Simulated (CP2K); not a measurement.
**PM3 run of C2H4OSi (SMILES [SiH3]C1=CO1)**

What is the energy difference between two shapes of C2H4OSi at PM3? 

The calculation is run with CP2K 2026.2.

3 further runs of the same task are left out: 1 that didn't finish, 2 set aside as unsound or not needed.

### Step 1. Starting point

The species is C2H4OSi (8 atoms), meant as a singlet with charge 0. As SMILES, `[SiH3]C1=CO1`. The coordinates come from a GFN2-xTB relaxation.

Bond lengths: Si1–C2 1.848 Å, C2–C3 1.285 Å, C3–O4 1.366 Å, Si1–H5 1.463 Å, Si1–H6 1.463 Å, Si1–H7 1.464 Å, C3–H8 1.063 Å. Angles: Si1–C2–C3 179.3°, C2–C3–O4 73.7°, C2–Si1–H5 108.9°, C2–Si1–H6 108.9°, C2–Si1–H7 103.4°, C2–C3–H8 154.7°, O4–C3–H8 131.6°, H5–Si1–H6 111.0°, H5–Si1–H7 112.1°, H6–Si1–H7 112.2°. A long bond or contact: C2–O4 1.590 Å.

### Step 2. Energy and gradient at PM3

mol.inp

```
&FORCE_EVAL
 METHOD QUICKSTEP
 &DFT
  CHARGE 0
  MULTIPLICITY 1
  &QS
   METHOD PM3
   EPS_DEFAULT 1.0E-10
   &SE
    &COULOMB
     CUTOFF [angstrom] 50
     RC_RANGE [angstrom] 0
    &END COULOMB
    &EXCHANGE
     CUTOFF [angstrom] 50
     RC_RANGE [angstrom] 0
    &END EXCHANGE
   &END SE
  &END QS
  &POISSON
   PERIODIC NONE
   POISSON_SOLVER ANALYTIC
  &END POISSON
  &SCF
   SCF_GUESS ATOMIC
   EPS_SCF 1.0E-06
   MAX_SCF 50
   &OT ON
    MINIMIZER DIIS
    PRECONDITIONER FULL_ALL
   &END OT
   &OUTER_SCF
    EPS_SCF 1.0E-06
    MAX_SCF 8
   &END OUTER_SCF
  &END SCF
  &PRINT
   &MOMENTS
    PERIODIC F
    REFERENCE COM
    MAX_MOMENT 1
   &END MOMENTS
   &MO_CUBES
    NLUMO 1
    NHOMO -1
    WRITE_CUBE F
   &END MO_CUBES
   &HIRSHFELD OFF
   &END HIRSHFELD
  &END PRINT
 &END DFT
 &SUBSYS
  &CELL
   ABC [angstrom] 10.4 12.2 10.7
   PERIODIC NONE
  &END CELL
  &COORD
   Si    -0.248270     1.212670    -0.462670
   C      0.225530    -0.451440     0.187240
   C      0.568400    -1.607010     0.631630
   O     -0.793590    -1.623310     0.529970
   H     -0.931660     1.043870    -1.744620
   H     -1.117860     1.871110     0.511610
   H      1.036050     1.899120    -0.608710
   H      1.261390    -2.345010     0.955550
  &END COORD
  &TOPOLOGY
   &CENTER_COORDINATES
   &END CENTER_COORDINATES
  &END TOPOLOGY
 &END SUBSYS
 &PRINT
  &FORCES ON
  &END FORCES
 &END PRINT
&END FORCE_EVAL

&GLOBAL
 PROJECT mol
 RUN_TYPE ENERGY_FORCE
 PRINT_LEVEL MEDIUM
&END GLOBAL
```

Command:

```console
OMP_NUM_THREADS=1 cp2k.psmp -i mol.inp -o mol.out
```

Standard output:

```text
CP2K| version string:                                       CP2K version 2026.2
 CP2K| Input file name                                                   mol.inp

 GLOBAL| Basis set file name                                           BASIS_SET
 GLOBAL| Potential file name                                           POTENTIAL
 GLOBAL| Coordinate file name                                      __STD_INPUT__
 GLOBAL| Method name                                                        CP2K
 GLOBAL| Project name                                                        mol
 GLOBAL| Run type                                                   ENERGY_FORCE
 GLOBAL| FFT library                                                       FFTW3
 GLOBAL| Diagonalization library                                       ScaLAPACK
 GLOBAL| Global print level                                               MEDIUM
 GLOBAL| Total number of message passing processes                             1
 GLOBAL| Number of threads for this process                                    1
 GLOBAL| CPU model name                                 Intel(R) Xeon(R) 6975P-C

 CELL| Volume [angstrom^3]:                                          1357.616000
 CELL| Vector a [angstrom]:      10.400     0.000     0.000   |a| =    10.400000
 CELL| Vector b [angstrom]:       0.000    12.200     0.000   |b| =    12.200000
 CELL| Vector c [angstrom]:       0.000     0.000    10.700   |c| =    10.700000
 CELL| Angle (b,c), alpha [degree]:                                    90.000000
 CELL| Angle (a,c), beta  [degree]:                                    90.000000
 CELL| Angle (a,b), gamma [degree]:                                    90.000000
 CELL| Numerically orthorhombic:                                             YES
 CELL| Periodicity                                                          NONE

 GENERATE|  Preliminary Number of Bonds generated:                             0
 GENERATE|  Achieved consistency in connectivity generation.

                                   2008 - 2015

 SEMIEMPIRICAL|                             Coulomb Integral cutoff/taper values
 SEMIEMPIRICAL| Cutoff [a.u.]                                             94.486
 SEMIEMPIRICAL| Taper  [a.u.]                                             94.486
 SEMIEMPIRICAL| Range  [a.u.]                                              0.000

 SEMIEMPIRICAL|                            Exchange Integral cutoff/taper values
 SEMIEMPIRICAL| Cutoff [a.u.]                                             94.486
 SEMIEMPIRICAL| Taper  [a.u.]                                             94.486
 SEMIEMPIRICAL| Range  [a.u.]                                              0.000

 ATOMIC KIND INFORMATION

  1. Atomic kind: Si                                    Number of atoms:       1

     Orbital Basis Set                                            Silicon_STO-6G

       Number of orbital shell sets:                                           2
       Number of orbital shells:                                               2
       Number of primitive Cartesian functions:                               12
       Number of Cartesian basis functions:                                    4
       Number of spherical basis functions:                                    4
       Norm type:                                                              2

     AE Potential information for                                        Silicon
       Gaussian exponent of the core charge distribution:               1.623245
       Electronic configuration (s p d ...):                       2   2   0   0

  2. Atomic kind: C                                     Number of atoms:       2

     Orbital Basis Set                                             Carbon_STO-6G

       Number of orbital shell sets:                                           2
       Number of orbital shells:                                               2
       Number of primitive Cartesian functions:                               12
       Number of Cartesian basis functions:                                    4
       Number of spherical basis functions:                                    4
       Norm type:                                                              2

     AE Potential information for                                         Carbon
       Gaussian exponent of the core charge distribution:               3.373250
       Electronic configuration (s p d ...):                       2   2   0   0

  3. Atomic kind: O                                     Number of atoms:       1

     Orbital Basis Set                                             Oxygen_STO-6G

       Number of orbital shell sets:                                           2
       Number of orbital shells:                                               2
       Number of primitive Cartesian functions:                               12
       Number of Cartesian basis functions:                                    4
       Number of spherical basis functions:                                    4
       Norm type:                                                              2

     AE Potential information for                                         Oxygen
       Gaussian exponent of the core charge distribution:               3.753049
       Electronic configuration (s p d ...):                       2   4   0   0

  4. Atomic kind: H                                     Number of atoms:       4

     Orbital Basis Set                                           Hydrogen_STO-6G

       Number of orbital shell sets:                                           1
       Number of orbital shells:                                               1
       Number of primitive Cartesian functions:                                6
       Number of Cartesian basis functions:                                    1
       Number of spherical basis functions:                                    1
       Norm type:                                                              2

     AE Potential information for                                       Hydrogen
       Gaussian exponent of the core charge distribution:              12.500000
       Electronic configuration (s p d ...):                       1   0   0   0

 MOLECULE KIND INFORMATION

 All atoms are their own molecule, skipping detailed information

 TOTAL NUMBERS AND MAXIMUM NUMBERS

  Total number of            - Atomic kinds:                                   4
                             - Atoms:                                          8
                             - Shell sets:                                    12
                             - Shells:                                        12
                             - Primitive Cartesian functions:                 72
                             - Cartesian basis functions:                     20
                             - Spherical basis functions:                     20

  Maximum angular momentum of the orbital basis functions:                     1

 MODULE QUICKSTEP: ATOMIC COORDINATES IN ANGSTROM

   Atom Kind Element         X             Y             Z       Z(eff)     Mass
      1    1 Si   14      4.879965      7.535615      5.281865   4.0000  28.0855
      2    2 C     6      5.353765      5.871505      5.931775   4.0000  12.0107
      3    2 C     6      5.696635      4.715935      6.376165   4.0000  12.0107
[... 4 lines of this table left out ...]
      8    4 H     1      6.389625      3.977935      6.700085   1.0000   1.0079

 SCF PARAMETERS         Density guess:                                    ATOMIC
                        --------------------------------------------------------
                        max_scf:                                              50
                        max_scf_history:                                       0
                        max_diis:                                              4
                        --------------------------------------------------------
                        eps_scf:                                        1.00E-06
                        eps_scf_history:                                0.00E+00
                        eps_diis:                                       0.00E+00
                        eps_eigval:                                     1.00E-05
                        --------------------------------------------------------
                        level_shift [a.u.]:                             0.000000
                        --------------------------------------------------------
                        Outer loop SCF in use
                        No variables optimised in outer loop
                        eps_scf                                         1.00E-06
                        max_scf                                                8
                        No outer loop optimization
                        step_size                                       5.00E-01

 PW_GRID| Information for grid number                                          1
 PW_GRID| Cutoff [a.u.]                                                      1.0
 PW_GRID| spherical cutoff:                                                   NO
 PW_GRID|   Bounds   1             -4       4                Points:           9
 PW_GRID|   Bounds   2             -6       5                Points:          12
 PW_GRID|   Bounds   3             -4       4                Points:           9
 PW_GRID| Volume element (a.u.^3)   9.426         Volume (a.u.^3)      9161.6470
 PW_GRID| Grid span                                                    FULLSPACE

 POISSON| Solver                                                        ANALYTIC
 POISSON| Periodicity                                                       NONE

 Extrapolation method: initial_guess

 Number of electrons:                                                         22
 Number of occupied orbitals:                                                 11
 Number of molecular orbitals:                                                11

 Number of orbital functions:                                                 20
 Number of independent orbital functions:                                     20

 SCF WAVEFUNCTION OPTIMIZATION

  ----------------------------------- OT ---------------------------------------
  Minimizer      : DIIS                : direct inversion
                                         in the iterative subspace
                                         using   7 DIIS vectors
                                         safer DIIS on
  Preconditioner : FULL_ALL            : diagonalization, state selective
  Precond_solver : DEFAULT
  stepsize       :    0.15000000                  energy_gap     :    0.08000000
  eps_taylor     :   0.10000E-15                  max_taylor     :             4
  ----------------------------------- OT ---------------------------------------

  Step     Update method      Time    Convergence         Total energy    Change
  ------------------------------------------------------------------------------
     1 OT DIIS     0.15E+00    0.0     0.38596467       -20.5560863169 -2.06E+01
     2 OT DIIS     0.15E+00    0.0     0.36025339       -22.4186565813 -1.86E+00
     3 OT DIIS     0.15E+00    0.0     0.15785952       -23.5897677755 -1.17E+00
[... 46 lines of this table left out ...]
    50 OT DIIS     0.15E+00    0.0     0.00078102       -24.0402250664 -2.12E-06

  Leaving inner SCF loop after reaching    50 steps.

  Core-core repulsion energy [eV]:                           1153.31158162028873
  Core Hamiltonian energy [eV]:                             -1012.79222020082125
  Two-electron integral energy [eV]:                        -1589.37430739652882
  Electronic energy [eV]:                                   -1807.47937389908566

  Total energy [eV]:                                         -654.16779227879704

  Atomic reference energy [eV]:                               663.02490375884088
  Heat of formation [kcal/mol]:                               204.24985912069280

  outer SCF iter =    1 RMS gradient =   0.78E-03 energy =        -24.0402250664

  ----------------------------------- OT ---------------------------------------
  Minimizer      : DIIS                : direct inversion
                                         in the iterative subspace
                                         using   7 DIIS vectors
                                         safer DIIS on
  Preconditioner : FULL_ALL            : diagonalization, state selective
  Precond_solver : DEFAULT
  stepsize       :    0.15000000                  energy_gap     :    0.08000000
  eps_taylor     :   0.10000E-15                  max_taylor     :             4
  ----------------------------------- OT ---------------------------------------

  Step     Update method      Time    Convergence         Total energy    Change
  ------------------------------------------------------------------------------
     1 OT DIIS     0.15E+00    0.0     0.00086688       -24.0402473006 -2.22E-05
     2 OT DIIS     0.15E+00    0.0     0.00078621       -24.0402706508 -2.34E-05
     3 OT SD       0.15E+00    0.0     0.00076866       -24.0403115231 -4.09E-05
[... 45 lines of this table left out ...]
    49 OT DIIS     0.15E+00    0.0     0.00000056       -24.2753603884 -2.78E-10

  *** SCF run converged in    49 steps ***

  Core-core repulsion energy [eV]:                           1153.31158162028873
  Core Hamiltonian energy [eV]:                             -1027.14482814767257
  Two-electron integral energy [eV]:                        -1573.46580651518275
  Electronic energy [eV]:                                   -1813.87773140526383

  Total energy [eV]:                                         -660.56614978497532

  Atomic reference energy [eV]:                               663.02490375884088
  Heat of formation [kcal/mol]:                                56.70021811354624

  outer SCF iter =    2 RMS gradient =   0.56E-06 energy =        -24.2753603884
  outer SCF loop converged in   2 iterations or   99 steps

 POPULATION ANALYSIS

  # Atom   Element   Kind        Atomic population                    Net charge
       1      Si        1                 3.360427                      0.639573
       2      C         2                 4.252098                     -0.252098
       3      C         2                 3.945225                      0.054775
[... 4 lines of this table left out ...]
       8      H         4                 0.850941                      0.149059
 # Total charge                          22.000000                      0.000000

 SE_DIPOLE| Dipole type                                             non-periodic
 SE_DIPOLE| Moment [a.u.]          -0.65382028      -0.50137543       0.13333569
 SE_DIPOLE| Moment [Debye]         -1.66184523      -1.27436911       0.33890548
 SE_DIPOLE| Derivative [a.u.]       0.00000000       0.00000000       0.00000000

 *** WARNING in qs_scf_post_se.F:140 :: Printing of MO cube files not ***
 *** implemented for Semi-Empirical method.                           ***

 ENERGY| Total FORCE_EVAL ( QS ) energy [hartree]            -24.275360388421451

 FORCES| Atomic forces [hartree/bohr]
 FORCES|   Atom     x               y               z               |f|
 FORCES|      1  1.68439675E-02 -3.16405312E-02  1.31452428E-02   3.81790501E-02
 FORCES|      2 -3.90995917E-02  3.93439757E-02 -1.78548416E-02   5.82711066E-02
 FORCES|      3  3.08819931E-02 -1.98601995E-02  9.90681175E-03   3.80298559E-02
[... 5 lines of this table left out ...]
 FORCES| Sum     4.30211422E-16 -4.16333634E-16  1.11022302E-16
 FORCES| Total atomic force                                       6.08885469E-16

 MEMORY| Estimated peak process memory [MiB]                                 188

 -------------------------------------------------------------------------------
 ----                             MULTIGRID INFO                            ----
 -------------------------------------------------------------------------------
 total grid count     :          1806              cutoff [a.u.]            1.00

 -------------------------------------------------------------------------------
 -                                                                             -
 -                                T I M I N G                                  -
 -                                                                             -
 -------------------------------------------------------------------------------
 SUBROUTINE                       CALLS  ASD         SELF TIME        TOTAL TIME
                                MAXIMUM       AVERAGE  MAXIMUM  AVERAGE  MAXIMUM
 CP2K                                 1  1.0    0.003    0.003    0.608    0.608
 qs_forces                            1  2.0    0.000    0.000    0.601    0.601
 qs_energies                          1  3.0    0.000    0.000    0.600    0.600
 scf_env_do_scf                       1  4.0    0.000    0.000    0.598    0.598
 scf_env_do_scf_inner_loop           99  5.0    0.004    0.004    0.589    0.589
 qs_scf_new_mos                      99  6.0    0.000    0.000    0.538    0.538
 qs_scf_loop_do_ot                   99  7.0    0.000    0.000    0.537    0.537
 ot_scf_mini                         99  8.0    0.001    0.001    0.514    0.514
 dbcsr_multiply_generic            2241 11.3    0.027    0.027    0.460    0.460
 ot_mini                             99  9.0    0.000    0.000    0.348    0.348
 qs_ot_get_derivative                99 10.0    0.000    0.000    0.277    0.277
 make_m2s                          4482 12.3    0.015    0.015    0.229    0.229
 qs_ot_get_derivative_diag           79 11.0    0.001    0.001    0.168    0.168
 make_images                       4482 13.3    0.032    0.032    0.142    0.142
 qs_ot_get_p                        101  9.0    0.000    0.000    0.125    0.125
 -------------------------------------------------------------------------------

 -------------------------------------------------------------------------------
```

Wall time 1.4 s (1 thread of Intel Xeon 6975P-C (Granite Rapids), shared host); peak memory 0.18 GiB.

(Part 1 of 2 ends here.)
